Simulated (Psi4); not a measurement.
# MP2/jun-cc-pVTZ (density fitting, density fitting for correlation, sweep point 8) run of [SiF5]− (SMILES F[Si-](F)(F)(F)F)

What is the vertical ionisation energy of [SiF5]− at MP2/jun-cc-pVTZ (density fitting, density fitting for correlation, sweep point 8)? The job is set up through a Python script.

Program for the calculation: Psi4 1.11.

## 1. The structure to begin with

The species is [SiF5]− (6 atoms), meant as a singlet with charge -1. As SMILES, `F[Si-](F)(F)(F)F`. Geometry: relaxed at PBE0-D4/def2-TZVPD.

Bond lengths: F1–Si2 1.669 Å, Si2–F3 1.628 Å, Si2–F4 1.628 Å, Si2–F5 1.669 Å, Si2–F6 1.627 Å. Angles: F1–Si2–F3 90.0°, F1–Si2–F4 90.0°, F1–Si2–F5 180.0°, F1–Si2–F6 90.0°, F3–Si2–F4 120.0°, F3–Si2–F5 90.0°, F3–Si2–F6 120.0°, F4–Si2–F5 90.0°, F4–Si2–F6 120.0°, F5–Si2–F6 90.0°.

## 2. The energy at MP2/jun-cc-pVTZ (density fitting, density fitting for correlation, sweep point 8)

Input file f5si.py:

```python
import psi4

psi4.set_memory('1600 MB')
psi4.set_num_threads(1)
psi4.set_output_file('f5si.out', False)

mol = psi4.geometry("""
-1 1
F     -1.35474466    -2.09003709     1.93413469
Si     0.00000000     0.00000000     0.00000000
F     -2.77166131     1.10265519    -0.74908744
F      1.23115657    -2.30244231    -1.62554241
F      1.35398877     2.08965915    -1.93507955
F      1.54107165     1.20016506     2.37538574
units au
symmetry c1
""")

psi4.set_options({
    'puream': True,
    'scf_type': 'df',
    'num_frozen_docc': 10,
})

E, wfn = psi4.energy("mp2/jun-cc-pVTZ", return_wfn=True)
print(f'mp2/jun-cc-pVTZ energy: {E:.10f} Eh')
```

Launch:

```sh
$ python f5si.py
```

f5si.out:

```text
[...]
  Running in c1 symmetry.
[...]
  Nuclear repulsion =  371.609766916159685
[...]
  Multiplicity = 1
[...]
  Nalpha       = 30
  Nbeta        = 30
[...]
    Number of basis functions: 238
[...]
   @DF-RHF iter   1:  -786.57042748674053   -1.46688e+00   2.95556e-03 DIIS/ADIIS
[...]
   @DF-RHF iter  10:  -786.71847660582159   -8.86757e-12   2.64258e-09 DIIS
[...]
    Orbital Energies [Eh]
    ---------------------
    Doubly Occupied:
       1A    -68.709798     2A    -26.091184     3A    -26.091132
       4A    -26.091125     5A    -26.055077     6A    -26.055074
       7A     -6.033412     8A     -4.144201     9A     -4.144198
      10A     -4.141952    11A     -1.420375    12A     -1.386878
      13A     -1.386840    14A     -1.353332    15A     -1.336596
      16A     -0.619340    17A     -0.538722    18A     -0.538716
      19A     -0.534529    20A     -0.500614    21A     -0.500603
      22A     -0.471136    23A     -0.471097    24A     -0.442874
      25A     -0.438090    26A     -0.420424    27A     -0.412519
      28A     -0.412517    29A     -0.392869    30A     -0.392825
[...]
  @DF-RHF Final Energy:  -786.71847660582159
   => Energetics <=
    Nuclear Repulsion Energy =            371.6097669161596855
    One-Electron Energy =               -1853.6003900506379978
    Two-Electron Energy =                 695.2721465286566627
    Total Energy =                       -786.7184766058215928
[...]
 Multipole Moments:
 ------------------------------------------------------------------------------------
     Multipole            Electronic (a.u.)      Nuclear  (a.u.)        Total (a.u.)
 ------------------------------------------------------------------------------------
 L = 1.  Multiply by 2.5417464519 to convert [e a0] to [Debye]
 Dipole X            :          0.0001388            0.0000218            0.0001606
 Dipole Y            :          0.0000785            0.0000000            0.0000785
 Dipole Z            :          0.0002056            0.0000218            0.0002274
 Magnitude           :                                                    0.0002893
[...]
```

On the terminal:

```text
mp2/jun-cc-pVTZ energy: -788.1282482696 Eh
```

Wall time 7.2 s (1 thread of Intel Xeon at 2.60GHz (Ice Lake), shared host); peak memory 0.61 GiB.

## 3. Doublet neutral SiF5, same level

Input file calc.py:

```python
import psi4

psi4.set_memory('1600 MB')
psi4.set_num_threads(1)
psi4.core.set_output_file('output.dat', False)

mol = psi4.geometry("""
0 2
F     -1.35474466    -2.09003709     1.93413469
Si     0.00000000     0.00000000     0.00000000
F     -2.77166131     1.10265519    -0.74908744
F      1.23115657    -2.30244231    -1.62554241
F      1.35398877     2.08965915    -1.93507955
F      1.54107165     1.20016506     2.37538574
units au
symmetry c1
""")

options = {'basis': 'jun-cc-pVTZ', 'reference': 'uhf', 'puream': True, 'scf_type': 'df', 'num_frozen_docc': 10, 'maxiter': 100}
psi4.set_options(options)

energy_value, wavefunction = psi4.energy("mp2", return_wfn=True)
print(f'total energy {energy_value:.8f} hartree = {energy_value * 27.211386:.5f} eV')
for k, v in sorted(psi4.core.scalar_variables().items()):
    print(f'{k:45s} {v:18.10f}')
```

Launch:

```sh
$ python calc.py
```

output.dat:

```text
[...]
  Running in c1 symmetry.
[...]
  Nuclear repulsion =  371.609766916159685
[...]
  Multiplicity = 2
[...]
  Nalpha       = 30
  Nbeta        = 29
[...]
    Number of basis functions: 238
[...]
   @DF-UHF iter   1:  -786.27838325924245   -1.17483e+00   2.19637e-03 ADIIS/DIIS
[...]
   @DF-UHF iter  50:  -786.38449977247433    1.66210e-10   5.55477e-09 DIIS
[...]
   @S^2 Observed:                7.878313377E-01
[...]
    Orbital Energies [Eh]
    ---------------------
    Alpha Occupied:
       1A    -68.977281     2A    -26.440706     3A    -26.440698
       4A    -26.352376     5A    -26.352295     6A    -26.314007
       7A     -6.300848     8A     -4.411348     9A     -4.410712
      10A     -4.410456    11A     -1.743301    12A     -1.729691
      13A     -1.642977    14A     -1.641443    15A     -1.608368
      16A     -0.905110    17A     -0.858640    18A     -0.855692
      19A     -0.854987    20A     -0.810705    21A     -0.805343
      22A     -0.751410    23A     -0.744528    24A     -0.723508
      25A     -0.710581    26A     -0.708455    27A     -0.706744
      28A     -0.703669    29A     -0.672142    30A     -0.664549
    Alpha Virtual:
[...]
  @DF-UHF Final Energy:  -786.38449977247433
   => Energetics <=
    Nuclear Repulsion Energy =            371.6097669161596855
    One-Electron Energy =               -1837.2169675929226287
    Two-Electron Energy =                 679.2227009042885584
    Total Energy =                       -786.3844997724743280
  UHF NO Occupations:
  HONO-2 :   28  A 1.9979390
  HONO-1 :   29  A 1.9852617
  HONO-0 :   30  A 1.0000000
  LUNO+0 :   31  A 0.0147383
  LUNO+1 :   32  A 0.0020610
[...]
 Multipole Moments:
 ------------------------------------------------------------------------------------
     Multipole            Electronic (a.u.)      Nuclear  (a.u.)        Total (a.u.)
 ------------------------------------------------------------------------------------
 L = 1.  Multiply by 2.5417464519 to convert [e a0] to [Debye]
 Dipole X            :         -0.0747386            0.0000218           -0.0747168
 Dipole Y            :         -0.0585127            0.0000000           -0.0585127
 Dipole Z            :         -0.1154739            0.0000218           -0.1154521
 Magnitude           :                                                    0.1494507
[...]
```

On the terminal:

```text
total energy -787.80673008 hartree = -21437.31303 eV
CURRENT CORRELATION ENERGY                         -1.4222303053
CURRENT ENERGY                                   -787.8067300778
CURRENT REFERENCE ENERGY                         -786.3844997725
CUSTOM SCS-MP2 CORRELATION ENERGY                  -1.3711368827
CUSTOM SCS-MP2 TOTAL ENERGY                      -787.7556366552
DD SOLVATION ENERGY                                 0.0000000000
HF KINETIC ENERGY                                 785.7354543077
HF POTENTIAL ENERGY                             -1572.1199540802
HF TOTAL ENERGY                                  -786.3844997725
HF VIRIAL RATIO                                     2.0008260356
MP2 CORRELATION ENERGY                             -1.4222303053
MP2 DOUBLES ENERGY                                 -1.4222303053
MP2 OPPOSITE-SPIN CORRELATION ENERGY               -1.0350693626
MP2 SAME-SPIN CORRELATION ENERGY                   -0.3871609427
MP2 SINGLES ENERGY                                 -0.0000000000
MP2 TOTAL ENERGY                                 -787.8067300778
NUCLEAR REPULSION ENERGY                          371.6097669162
ONE-ELECTRON ENERGY                             -1837.2169675929
PCM POLARIZATION ENERGY                             0.0000000000
PE ENERGY                                           0.0000000000
SCF ITERATION ENERGY                             -786.3844997725
SCF ITERATIONS                                     50.0000000000
SCF TOTAL ENERGY                                 -786.3844997725
SCS-MP2 CORRELATION ENERGY                         -1.3711368827
SCS-MP2 TOTAL ENERGY                             -787.7556366552
TWO-ELECTRON ENERGY                               679.2227009043
```

Wall time 21 s (1 thread of Intel Xeon at 2.60GHz (Ice Lake), shared host); peak memory 0.61 GiB.

## 4. What came out

Level: MP2/jun-cc-pVTZ (density fitting, density fitting for correlation, sweep point 8), 10 core orbitals frozen.

```
                                                                        quantity          value
                                                   singlet [SiF5]−: total energy  -788.12825 Eh
                            singlet [SiF5]−: HOMO energy (Hartree–Fock orbitals)      -10.69 eV
                            singlet [SiF5]−: LUMO energy (Hartree–Fock orbitals)        4.72 eV
          singlet [SiF5]−: HOMO–LUMO gap (to an unbound level, set by the basis)       15.41 eV
                   singlet [SiF5]−: correlation energy (10 core orbitals frozen)    -1409.8 mEh
                                              doublet neutral SiF5: total energy  -787.80673 Eh
doublet neutral SiF5: HOMO energy (Hartree–Fock orbitals) (highest over α and β)      -12.50 eV
 doublet neutral SiF5: LUMO energy (Hartree–Fock orbitals) (lowest over α and β)       -7.46 eV
              doublet neutral SiF5: correlation energy (10 core orbitals frozen)    -1422.2 mEh
                         doublet neutral SiF5: ⟨S²⟩ of the reference determinant          0.788
                             vertical detachment energy (to the doublet neutral)       8.749 eV
```

In words: Removing an electron at fixed nuclei costs 8.75 eV (844 kJ/mol).
